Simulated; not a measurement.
# Na2Bi: further runs on a relaxed guess, part 3 of 3

Aim: for this structure of Na2Bi, see whether it has a gap, which orbitals make up the states near it and how charge is shared, tighten the relaxation, compute its phonons and repeat the electronic structure at other levels of theory.

DFT PBE, scalar-relativistic, plane waves, PAW.

## (5) Zone-centre modes

File input.yaml:

```yaml
crystal:
  lattice:
    - [5.2265935351, -2.4609339897, -0.0769613444]
    - [5.2265935351, 2.4609339897, -0.0769613444]
    - [-1.2034462901, 0.0, 3.4162387784]
  atoms:
    - { symbol: Na, position: [0.339795537, 0.339795537, 0.3397832659] }
    - { symbol: Na, position: [0.660204463, 0.660204463, 0.6602167341] }
    - { symbol: Bi, position: [0.0, 0.0, 0.0] }
basis:
  ecutwfc: 420
kpoints:
  mp_grid: { grid: [10, 10, 14] }
hamiltonian:
  xc: pbe
scf:
  occupations: { method: fermi_dirac, width: 0.15 }
output:
  eigenvalues: true
phonons:
  method: dfpt
  eigenvectors: true
```

Launch:

```
$ dft run input.yaml --threads 1 --pin off --max-ram 3072MiB --backend cpu --events-out ev --progress --plain --runs-dir out
```

What it wrote, shortened:

```text
Warning: RAYON_NUM_THREADS=1 ignored (pool sized by the plan → 1); use --threads N
zone centre: on kpoints.mp_grid the ground state, and the responses unless they are solved on pairs of k-points, stand on 392 of the mesh's 1400 k-points, reduced under 2 symmetry operations, with k and −k counted as one. Each operation leaves every solved displacement unchanged or reverses it
[...]
Pseudopotentials: kind: paw
[...]
  k mesh reduced under 2 symmetry operations, with k and −k counted as one. Each operation leaves every solved displacement unchanged or reverses it
  ASR residual: 7.466e-5 → 0.000e0 eV/Å²; symmetrization residual: 4.944e-6 eV/Å²
  ASR residual per site (eV/Å²): 4.24e-5 4.24e-5 7.47e-5
  Γ frequencies (cm⁻¹): 0.00 0.00 0.00 73.43 87.72 112.21 118.97 147.73 183.24
  non-analytic LO–TO correction: not included (Born effective charges unavailable; polar crystals: no LO–TO splitting at Γ)
```

Run time: 5.6 min. Hardware: 1 thread of Arm Neoverse V2, shared host; peak memory 2 GiB.

Optical levels at the zone centre, without the three acoustic modes (i: imaginary):

```csv
cm⁻¹,meV,modes
73,9.1,1
88,10.9,1
112,13.9,1
119,14.8,1
148,18.3,1
183,22.7,1
```

Displacements in the lowest optical mode (73 cm⁻¹), eigenvector over the root of the mass, scaled so that the longest move is 1.

| atom | x | y | z |
| --- | --- | --- | --- |
| Na1 | 0.33 | 0.00 | -0.94 |
| Na2 | 0.33 | 0.00 | -0.94 |
| Bi3 | -0.07 | 0.00 | 0.21 |

Displacements in the highest mode (183 cm⁻¹), eigenvector over the root of the mass, scaled so that the longest move is 1.

| atom | x | y | z |
| --- | --- | --- | --- |
| Na1 | 0.94 | 0.00 | 0.33 |
| Na2 | -0.94 | 0.00 | -0.33 |
| Bi3 | 0.00 | 0.00 | 0.00 |

## (6) Level of theory: LDA

File input.yaml:

```yaml
crystal:
  lattice:
    - [5.2290799793, -2.4515656338, -0.073443437]
    - [5.2290799793, 2.4515656338, -0.073443437]
    - [-1.2017359271, 0.0, 3.4151169526]
  atoms:
    - { symbol: Na, position: [0.3397223023, 0.3397223023, 0.3396609083] }
    - { symbol: Na, position: [0.6602776977, 0.6602776977, 0.6603390917] }
    - { symbol: Bi, position: [0.0, 0.0, 0.0] }
basis:
  ecutwfc: 420
kpoints:
  mp_grid: { grid: [10, 10, 14] }
  band_path:
    path:
      - [[0.0, 0.0, 0.0], [-0.3123704, 0.3123704, 0.0]]
      - [[-0.6876296, -0.3123704, 0.0], [-0.5, -0.5, 0.0], [0.0, 0.0, 0.0], [-0.5, -0.5, 0.5], [-0.74982103, -0.25017897, 0.5]]
      - [[-0.25017897, 0.25017897, 0.5], [0.0, 0.0, 0.5], [0.0, 0.0, 0.0]]
      - [[-0.5, 0.0, 0.5], [0.0, 0.0, 0.0], [-0.5, 0.0, 0.0]]
    npoints: 14
hamiltonian:
  xc: lda
scf:
  occupations: { method: gaussian, width: 0.1 }
  n_extra_bands: 7
output:
  forces: true
  stress: true
  eigenvalues: true
  populations: true
  dos: { projected: true, de: 0.02, nscf_kmesh: { grid: [12, 12, 17] } }
  bader: true
  write_density: true
  write_potential: true
  elf: true
  volumetric_format: npy
```

Launch:

```
$ dft run input.yaml --threads 1 --pin off --max-ram 3072MiB --backend cpu --events-out ev --progress --plain --runs-dir out
```

What it wrote:

```text
Warning: RAYON_NUM_THREADS=1 ignored (pool sized by the plan → 1); use --threads N
scf.n_extra_bands = 7 over 17 filled bands (N_el = 33.0): the run solves 24 bands
Engine: dft, aarch64-unknown-linux-gnu
Pseudopotentials: kind: paw
Pseudopotential: Na, paw, valence charge 9, recommended cutoff 420 eV (normal), Na.paw
Pseudopotential: Bi, paw, valence charge 15, recommended cutoff 420 eV (normal), Bi.paw
Functional definition: SPW92
  exchange = slater_x
  correlation = pw_c
Crystal: 3 atoms, lattice volume = 87.127 Å³
Basis set: ecut = 420 eV, 1703 PW (Γ)
Bands: 24, of which v1, the nominal top of the filled ones, is band 17 counted from 1 (16 counted from 0)
Symmetry: 4 space group operations
Space group: C2/m (ITA 12), of the structure as read, at distance tolerance 4.4e-5 Å
k-points: 392 of 1400
Non-local potential: Na, projectors of the file, l = 0: 3, l = 1: 2, l = 2: 1
Non-local potential: Bi, projectors of the file, l = 0: 2, l = 1: 2, l = 2: 2, l = 3: 2
PAW form: soft (Blöchl's): semilocal exchange-correlation on the pseudo side does not see the compensation charge
PAW frozen core: Na, regenerated for the run's functional, and the local potential with it (the file was generated under x = pbe(κ = 0.804, μ = 0.2195149727645171), c = pbe(β = 0.06672455060314922))
PAW frozen core: Bi, regenerated for the run's functional, and the local potential with it (the file was generated under x = pbe(κ = 0.804, μ = 0.2195149727645171), c = pbe(β = 0.06672455060314922))
PAW one-centre angular grid: Na, 110 points (default); XC on 64 Gauss nodes
PAW one-centre angular grid: Bi, 590 points (default); XC on 64 Gauss nodes
Initial density: superposition of atomic densities (neutral atoms: chi_scale 0, normalization atom), corrected by the library's trained network
Initial wavefunctions: pseudopotential atomic-orbital guess
Functional: x = slater, c = lda
SCF iter   1: F=—  HF=-15020.170206 eV  |F-HF|=—  |Δ(HF+E_count)|=         —  Δρ=5.87e-3  dr2=1.45e-2  ethr=1.77e-3  ⟨swp⟩=6.9  Hψ=45669  notcnv=0  defer=45
preconditioner: auto → Kerker (q_TF=auto, 2.321 Å⁻¹)  [metal: Δε(μ)=0.018 eV  Ē_g=6.955 eV  σ=0.100 eV  W_gap=0.10  n_scr=18 (ndim 8)  ℏωp=8.9 eV  f_vac=0.000  D(μ)=1.09/eV (n_scr^D=6)]
SCF iter   2: F=—  HF=-15020.159965 eV  |F-HF|=—  |Δ(HF+E_count)|=   1.02e-2  Δρ=2.15e-3  dr2=2.91e-3  ethr=4.40e-5  ⟨swp⟩=2.0  Hψ=15765  notcnv=0  defer=71
SCF iter   3: F=—  HF=-15020.159312 eV  |F-HF|=—  |Δ(HF+E_count)|=   6.52e-4  Δρ=6.56e-4  dr2=4.72e-4  ethr=8.83e-6  ⟨swp⟩=2.2  Hψ=13948  notcnv=0  defer=71
SCF iter   4: F=—  HF=-15020.159299 eV  |F-HF|=—  |Δ(HF+E_count)|=   1.37e-5  Δρ=2.01e-4  dr2=7.25e-5  ethr=1.43e-6  ⟨swp⟩=1.7  Hψ=8868  notcnv=0  defer=71
SCF iter   5: F=—  HF=-15020.159290 eV  |F-HF|=—  |Δ(HF+E_count)|=   9.07e-6  Δρ=6.22e-5  dr2=9.41e-6  ethr=2.20e-7  ⟨swp⟩=2.0  Hψ=9826  notcnv=0  defer=71
SCF iter   6: F=—  HF=-15020.159288 eV  |F-HF|=—  |Δ(HF+E_count)|=   1.98e-6  Δρ=1.23e-5  dr2=2.07e-7  ethr=2.85e-8  ⟨swp⟩=2.0  Hψ=9434  notcnv=0  defer=71
SCF iter   7: F=-15020.159288 eV  HF=-15020.159288 eV  |F-HF|=1.71e-10  |Δ(HF+E_count)|=   2.86e-8  Δρ=3.29e-6  dr2=1.21e-8  ethr=3.03e-10  ⟨swp⟩=14.0  Hψ=68877  notcnv=0
SCF 1 converged in 7 iterations: F = -15020.159288 eV  dr2 = 1.21e-8
NSCF: frozen V_eff on 130 k-points
NSCF: frozen V_eff on 667 k-points
SCF converged after 7 iterations
Free energy (F): -15020.159288 eV
Harris-Foulkes:  -15020.159288 eV  (|F-HF|=1.71e-10)
Internal energy: -15020.153864 eV  (E = F + TS)
E sigma→0 (E₀):  -15020.156576 eV
Entropy (-TS):   -0.005424 eV (-1.808 meV/atom)
Fermi energy:    5.272471 eV
--- Per-component energies (eV) ---
  E_band       = -571.698760
  E_kinetic    = 544.945559
  E_local      = -4224.095981  (includes V_loc(G=0)·N_el)
  E_nonlocal   = 795.375144
  E_hartree    = 1462.553940
  E_xc         = -225.884842
  E_vxc        = -242.858760  (∫ρ·V_xc dr)
  E_paw        = -10842.557812  (= ΣΔE_a)
  E_vpaw       = -370.169098  (= ΣTr[D̂ρ^β])
  E_aug_tail   = -0.000560  (compensation charges beyond the density's cutoff)
  E_ewald      = -2530.766207
  E_core_change = 0.276895  (= ΣΔE_core)
  E_smearing   = -0.005424  (= −TS)
  E_closure    = 0.000000  (closes the sum)
  Σ components = -15020.159288   (vs F -15020.159288, Δ=0.00e0)
--- Forces (eV/Å), atoms counted from 1 ---
  atom   1  Na     0.01846878     0.00000000     0.00639166
  atom   2  Na    -0.01846878    -0.00000000    -0.00639166
  atom   3  Bi     0.00000000     0.00000000     0.00000000
  max |Σ_I F_I| component: 2.52e-29 eV/Å
--- Stress (GPa, compression-positive) ---
       -2.089314       0.000000       0.012295
        0.000000      -2.094386      -0.000000
        0.012295      -0.000000      -2.141865
  P = ⅓ Tr σ = -2.1085 GPa (-21.085 kbar)
--- Band table (eV; the first three rows and the last of 392) ---
  k-point 0: bands = ["-46.5937", "-46.5872", "-19.1352", "-19.1089", "-19.0959", "-19.0876", "-19.0835", "-19.0716", "-16.6490", "-16.5716", "-16.5362", "-16.4848", "-16.4836", "-5.3464", "4.1285", "4.6478", "5.0696", "8.2155", "8.3105", "9.0890", "10.0935", "12.3948", "14.1478", "14.2752"]
  k-point 1: bands = ["-46.5936", "-46.5872", "-19.1348", "-19.1084", "-19.0974", "-19.0890", "-19.0837", "-19.0716", "-16.6437", "-16.5731", "-16.5378", "-16.4847", "-16.4835", "-5.3025", "4.0826", "4.6931", "5.1908", "7.7576", "8.2879", "9.1562", "10.1613", "12.8456", "13.0537", "15.3489"]
  k-point 2: bands = ["-46.5933", "-46.5872", "-19.1338", "-19.1070", "-19.1013", "-19.0928", "-19.0843", "-19.0716", "-16.6288", "-16.5775", "-16.5424", "-16.4844", "-16.4830", "-5.1742", "4.0083", "4.8253", "5.3752", "6.8645", "8.3812", "9.3571", "10.2830", "11.8081", "14.1026", "14.1749"]
  k-point 391: bands = ["-46.5910", "-46.5877", "-19.1314", "-19.1248", "-19.1088", "-19.0969", "-19.0897", "-19.0736", "-16.6031", "-16.5691", "-16.5428", "-16.4829", "-16.4793", "-4.1835", "2.2534", "4.6449", "5.8743", "6.9734", "9.5962", "10.3052", "10.3250", "10.5678", "12.4777", "12.5023"]
--- Löwdin populations: 3 sites ---
  site symbol       q [e]
     0     Na      8.4663
     1     Na      8.4663
     2     Bi     15.9777
  spilling = 0.002720 (of n_electrons = 33.000000)
--- Bader charges: 3 sites ---
  site symbol  charge [e]  shift [e]
     0     Na      0.7210     0.0001
     1     Na      0.7210     0.0001
     2     Bi     -1.4420     0.0001
  estimated error of the sums over rays = 2.2e-4 e
```

Wall time 89 s (1 thread of Arm Neoverse V2, shared host); peak memory 1.1 GiB.

Site by site:

| atom | Löwdin electrons | Bader charge (e) | Bader volume (Å³) |
| --- | --- | --- | --- |
| Na1 | 8.47 | +0.72 | 12.5 |
| Na2 | 8.47 | +0.72 | 12.5 |
| Bi3 | 15.98 | -1.44 | 62.1 |

bands.tsv at the labelled points (eV, zero at the Fermi level; the bands nearest the Fermi level):

| point | band 15 | band 16 | band 17 | band 18 | band 19 | band 20 |
| --- | --- | --- | --- | --- | --- | --- |
| Γ | -1.14 | -0.62 | -0.20 | 2.94 | 3.04 | 3.82 |
| C | -2.81 | -2.49 | 3.00 | 3.09 | 3.16 | 5.65 |
| C2 | -2.81 | -2.49 | 3.00 | 3.09 | 3.16 | 5.65 |
| Y2 | -3.23 | -0.94 | 1.52 | 2.86 | 5.06 | 5.70 |
| Γ | -1.14 | -0.62 | -0.20 | 2.94 | 3.04 | 3.82 |
| M2 | -3.02 | -0.63 | 0.60 | 1.70 | 4.32 | 5.03 |
| D | -2.58 | -1.24 | -0.40 | 2.24 | 3.15 | 3.16 |
| D2 | -2.58 | -1.24 | -0.40 | 2.24 | 3.15 | 3.16 |
| A | -3.02 | -0.62 | 0.60 | 1.71 | 4.33 | 5.02 |
| Γ | -1.14 | -0.62 | -0.20 | 2.94 | 3.04 | 3.82 |
| L2 | -2.60 | -1.19 | -0.35 | 1.89 | 2.26 | 4.83 |
| Γ | -1.14 | -0.62 | -0.20 | 2.94 | 3.04 | 3.82 |
| V2 | -3.15 | -1.56 | 0.76 | 3.16 | 4.87 | 6.17 |

Counts of states by energy window (eV from the Fermi level), total and by projection:

```csv
from,to,total,Na 3s,Bi 6p
-8,-7,0.00,0.00,0.00
-7,-6,0.00,0.00,0.00
-6,-5,0.00,0.00,0.00
-5,-4,0.00,0.00,0.00
-4,-3,0.04,0.02,0.02
-3,-2,1.60,0.40,1.15
-2,-1,1.68,0.25,1.36
-1,0,1.64,0.09,1.48
0,1,0.56,0.09,0.42
1,2,0.70,0.34,0.26
2,3,1.83,0.85,0.51
3,4,1.78,0.63,0.29
4,5,1.61,0.40,0.18
5,6,1.64,0.22,0.06
```

A further 28 or so states lie below the table's range.

Axes a, b and c in the maps are those of this run's conventional cell (a, b, c = 3.620, 4.903, 9.816 Å).

Density in a lattice plane of the grid's cell (edges 3.62 and 9.82 Å, at 0.000 of the third edge), which holds Na and Bi.

Values in e/Å³, 12 rows by 6 columns:
```
 1.69  0.66  0.17  0.08  0.17  0.66
 0.14  0.10  0.05  0.04  0.05  0.10
 0.24  0.08  0.03  0.02  0.03  0.09
18.96  1.92  0.04  0.02  0.04  1.93
 0.69  0.14  0.04  0.04  0.04  0.13
 0.03  0.03  0.04  0.04  0.04  0.03
 0.69  0.13  0.04  0.04  0.04  0.14
18.96  1.93  0.04  0.02  0.04  1.92
 0.24  0.09  0.03  0.02  0.03  0.08
 0.14  0.10  0.05  0.04  0.05  0.10
 1.69  0.66  0.17  0.08  0.17  0.66
 8.19  3.79  0.34  0.12  0.34  3.79
```
Columns run along the first of these edges and rows up along the second, over one cell in 6 and 12 even steps from the bottom left corner. Atoms in the plane (fractional): Na at (0.00, 0.66), Na at (1.00, 0.34), Bi at (0.00, 0.00).

ELF in the same plane.

Ten even steps from '0' (0.03) to '9' (0.63):
```
24653564
77753577
99842489
33421243
21001001
89101019
39201029
96002007
00022200
00222220
00022200
97002006
39201029
89101019
21001001
33421243
99842489
77753577
24653564
61653561
```
Columns run along the first of these edges and rows up along the second, over one cell in 8 and 20 even steps from the bottom left corner. Atoms in the plane (fractional): Na at (0.00, 0.66), Na at (1.00, 0.34), Bi at (0.00, 0.00).

Both are smooth fields of the valence electrons: close to the nuclei they are not physical.

Maxima of ELF outside the ion cores: 0.66 between the atoms, 1.6 Å from Bi.

## (7) Comparison of the levels of theory

```
level  gap (eV)  pressure (GPa)  CPU time  against the first
  PBE      0.00             0.0      96 s                × 1
  LDA      0.00            -2.1      89 s             × 0.93
```

All at the geometry relaxed with the first.

## (8) Summary of results

What follows sums up all 3 parts.

| quantity | value |
| --- | --- |
| gap | none (metal) |
| states at the Fermi level | 0.70 per eV per cell |
| Bader charges | Na +0.74, Bi -1.49 e |
| optical modes at Γ | 73 to 183 cm⁻¹ |
| gap (LDA) | none (metal) |
| states at the Fermi level (LDA) | 0.72 per eV per cell |
| Bader charges (LDA) | Na +0.72, Bi -1.44 e |

It comes out metallic. Of the projected weight within 0.25 eV of the Fermi level, the largest part is Bi 6p (92 %). Charge transfer between the atoms is strong (Bader charges up to 1.5 e). All optical modes at Γ are real, so no distortion that keeps the cell lowers the energy to second order; that says nothing of other wave vectors. All levels find a metal. At this fixed cell LDA gives -2.1 GPa, so it would relax to a smaller volume. These runs have no spin-orbit coupling; with Bi it would split and shift bands. For a metal these values are sensitive to the k mesh.
